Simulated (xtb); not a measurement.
**C3H9O3Si− ([Si(OMe)3]-) at GFN2-xTB**

What is the vertical ionisation energy of C3H9O3Si− ([Si(OMe)3]-) at GFN2-xTB? 

The results are computed with xtb 6.7.1.

3 further runs of the same task are left out: 3 set aside as unsound or not needed.

### Step 1. The system as given

C3H9O3Si−: 16 atoms, total charge -1, spin state singlet. As SMILES, `CO[Si-](OC)OC`. Geometry: relaxed at GFN2-xTB. This is one conformer, not always the lowest.

Bond lengths: Si1–O2 1.732 Å, O2–C3 1.361 Å, Si1–O7 1.733 Å, O7–C8 1.361 Å, Si1–O12 1.732 Å, O12–C13 1.362 Å, C3–H4 1.105 Å, C3–H5 1.100 Å, C3–H6 1.100 Å, C8–H9 1.105 Å, C8–H10 1.100 Å, C8–H11 1.100 Å, C13–H14 1.105 Å, C13–H15 1.100 Å, C13–H16 1.100 Å. Some angles: Si1–O2–C3 118.4°, O2–Si1–O7 98.1°, O2–Si1–O12 98.1°, O7–Si1–O12 98.0°, Si1–O7–C8 118.4°, Si1–O12–C13 118.4°, O2–C3–H4 111.4°, O2–C3–H5 109.6°, O2–C3–H6 112.1°, O7–C8–H9 111.4°.

### Step 2. Energy and gradient at GFN2-xTB

File struc.xyz:

```xyz
16
[Si(OMe)3]-
Si     0.007790     0.005580     0.679250
O      1.445680     0.433710    -0.186540
C      2.541380    -0.363690    -0.056480
H      2.945570    -0.328700     0.971540
H      3.329060    -0.024440    -0.745910
H      2.314800    -1.417040    -0.277780
O     -1.102590     1.027660    -0.172330
C     -0.955590     2.376700    -0.063240
H     -1.175550     2.724510     0.962610
H     -1.650210     2.880990    -0.751820
H      0.067880     2.701640    -0.301380
O     -0.344010    -1.476070    -0.146750
C     -1.587440    -2.013840    -0.008930
H     -1.763090    -2.362790     1.024970
H     -1.693890    -2.876200    -0.683980
H     -2.379780    -1.288020    -0.243250
```

Run with:

```sh
$ xtb struc.xyz --grad -c -1 --gfn 2 > xtb.out 2> xtb.err
```

Output:

```text
* xtb version 6.7.1
[...]
          :  # basis functions                  43          :
[...]
          :  # electrons                        44          :
[...]
          :  Hamiltonian                  GFN2-xTB          :
[...]
          :  net charge                         -1          :
          :  unpaired electrons                  0          :
[...]
   *** convergence criteria satisfied after 10 iterations ***
[...]
         ::                     SUMMARY                     ::
         :::::::::::::::::::::::::::::::::::::::::::::::::::::
         :: total energy             -25.189962547022 Eh    ::
         :: gradient norm              0.000341632409 Eh/a0 ::
         :: HOMO-LUMO gap              5.131550576831 eV    ::
         ::.................................................::
         :: SCC energy               -25.377319334815 Eh    ::
         :: -> isotropic ES            0.202183831600 Eh    ::
         :: -> anisotropic ES         -0.021311147967 Eh    ::
         :: -> anisotropic XC         -0.024167581259 Eh    ::
         :: -> dispersion             -0.011411773166 Eh    ::
         :: repulsion energy           0.187356787793 Eh    ::
         :: add. restraining           0.000000000000 Eh    ::
         :: total charge              -1.000000000000 e     ::
         :::::::::::::::::::::::::::::::::::::::::::::::::::::
[...]
        22        2.0000           -0.1091072              -2.9690 (HOMO)
        23                          0.0794738               2.1626 (LUMO)
[...]
     #   Z          covCN         q      C6AA      α(0)
     1  14 Si       2.582     0.384   180.512    29.485
     2   8 O        1.617    -0.477    22.426     6.392
     3   6 C        3.719     0.099    19.057     6.236
     4   1 H        0.922    -0.037     3.779     3.040
     5   1 H        0.923    -0.027     3.574     2.956
     6   1 H        0.923    -0.019     3.419     2.892
     7   8 O        1.617    -0.478    22.435     6.393
     8   6 C        3.718     0.099    19.057     6.236
     9   1 H        0.922    -0.037     3.782     3.041
    10   1 H        0.923    -0.027     3.574     2.956
    11   1 H        0.923    -0.019     3.418     2.891
    12   8 O        1.617    -0.477    22.429     6.392
    13   6 C        3.719     0.099    19.057     6.236
    14   1 H        0.922    -0.037     3.782     3.041
[...]
     #   Z sym  total        # sym  WBO       # sym  WBO       # sym  WBO
 ---------------------------------------------------------------------------
     1  14 Si   2.494 --    12 O    0.852     2 O    0.852     7 O    0.851
     2   8 O    2.027 --     3 C    1.073     1 Si   0.852
     3   6 C    3.986 --     2 O    1.073     6 H    0.983     4 H    0.977
                             5 H    0.977
     4   1 H    0.999 --     3 C    0.977
     5   1 H    0.999 --     3 C    0.977
     6   1 H    1.000 --     3 C    0.983
     7   8 O    2.026 --     8 C    1.073     1 Si   0.851
     8   6 C    3.986 --     7 O    1.073    11 H    0.983     9 H    0.977
                            10 H    0.977
     9   1 H    0.999 --     8 C    0.977
    10   1 H    0.999 --     8 C    0.977
    11   1 H    1.000 --     8 C    0.983
[...]
molecular dipole:
                 x           y           z       tot (Debye)
 q only:        0.006       0.015       0.861
   full:       -0.007      -0.001      -0.603       1.533
molecular quadrupole (traceless):
[...]
          | TOTAL ENERGY              -25.189962547022 Eh   |
          | GRADIENT NORM               0.000341632409 Eh/α |
          | HOMO-LUMO GAP               5.131550576831 eV   |
           -------------------------------------------------
[...]
```

Standard error:

```text
normal termination of xtb
```

It took 0.034 s on 1 thread of Intel Xeon Platinum 8488C (Sapphire Rapids), shared host.

### Step 3. Doublet neutral C3H9O3Si

File .CHRG:

```
0
```

File .UHF:

```
1
```

File geom.xyz:

```xyz
16

Si     0.00779     0.00558     0.67925
O      1.44568     0.43371    -0.18654
C      2.54138    -0.36369    -0.05648
H      2.94557    -0.32870     0.97154
H      3.32906    -0.02444    -0.74591
H      2.31480    -1.41704    -0.27778
O     -1.10259     1.02766    -0.17233
C     -0.95559     2.37670    -0.06324
H     -1.17555     2.72451     0.96261
H     -1.65021     2.88099    -0.75182
H      0.06788     2.70164    -0.30138
O     -0.34401    -1.47607    -0.14675
C     -1.58744    -2.01384    -0.00893
H     -1.76309    -2.36279     1.02497
H     -1.69389    -2.87620    -0.68398
H     -2.37978    -1.28802    -0.24325
```

Run with:

```sh
$ xtb --json --grad --gfn 2 -P 1 -- geom.xyz > geom.out 2> xtb.err
```

Output, shortened:

```text
* xtb version 6.7.1
[...]
          :  # basis functions                  43          :
[...]
          :  # electrons                        43          :
[...]
          :  Hamiltonian                  GFN2-xTB          :
[...]
          :  net charge                          0          :
          :  unpaired electrons                  1          :
[...]
   *** convergence criteria satisfied after 11 iterations ***
[...]
         ::                     SUMMARY                     ::
         :::::::::::::::::::::::::::::::::::::::::::::::::::::
         :: total energy             -24.963619281172 Eh    ::
         :: gradient norm              0.132926973620 Eh/a0 ::
         :: HOMO-LUMO gap              4.695080187681 eV    ::
         ::.................................................::
         :: SCC energy               -25.150976068964 Eh    ::
         :: -> isotropic ES            0.068489184056 Eh    ::
         :: -> anisotropic ES         -0.000847152649 Eh    ::
         :: -> anisotropic XC         -0.002747725593 Eh    ::
         :: -> dispersion             -0.009966539965 Eh    ::
         :: repulsion energy           0.187356787793 Eh    ::
         :: add. restraining           0.000000000000 Eh    ::
         :: total charge               0.000000000000 e     ::
         :::::::::::::::::::::::::::::::::::::::::::::::::::::
[...]
        22        1.0000           -0.3423028              -9.3145 (HOMO)
        23                         -0.1697618              -4.6195 (LUMO)
[...]
molecular dipole:
                 x           y           z       tot (Debye)
 q only:        0.007       0.013       0.943
   full:        0.007       0.013       0.848       2.155
molecular quadrupole (traceless):
[...]
          | TOTAL ENERGY              -24.963619281172 Eh   |
          | GRADIENT NORM               0.132926973620 Eh/α |
          | HOMO-LUMO GAP               4.695080187681 eV   |
           -------------------------------------------------
[...]
```

Standard error:

```text
normal termination of xtb
```

Run time: 0.033 s. Hardware: 1 thread of Intel Xeon Platinum 8488C (Sapphire Rapids), shared host.

### Step 4. Outcome

At GFN2-xTB:

| quantity | value |
| --- | --- |
| singlet C3H9O3Si−: total energy | -25.18996 Eh |
| singlet C3H9O3Si−: HOMO energy | -2.97 eV |
| singlet C3H9O3Si−: LUMO energy | 2.16 eV |
| singlet C3H9O3Si−: HOMO–LUMO gap | 5.13 eV |
| singlet C3H9O3Si−: dispersion energy | -29.96 kJ/mol |
| singlet C3H9O3Si−: largest force on an atom | 0.010 eV/Å |
| singlet C3H9O3Si−: mean polarisability (D4 model) | 94.0 bohr³ |
| doublet neutral C3H9O3Si: total energy | -24.96362 Eh |
| doublet neutral C3H9O3Si: dipole moment | 2.15 D |
| doublet neutral C3H9O3Si: HOMO energy (partly filled) | -9.31 eV |
| doublet neutral C3H9O3Si: LUMO energy | -4.62 eV |
| doublet neutral C3H9O3Si: dispersion energy | -26.17 kJ/mol |
| doublet neutral C3H9O3Si: largest force on an atom | 4.386 eV/Å |
| doublet neutral C3H9O3Si: mean polarisability (D4 model) | 88.3 bohr³ |
| vertical detachment energy (to the doublet neutral) | 6.159 eV |

What this shows: Removing an electron at fixed nuclei costs 6.16 eV (594 kJ/mol). No empirical shift is applied, and without it xTB methods put this difference several eV too high.
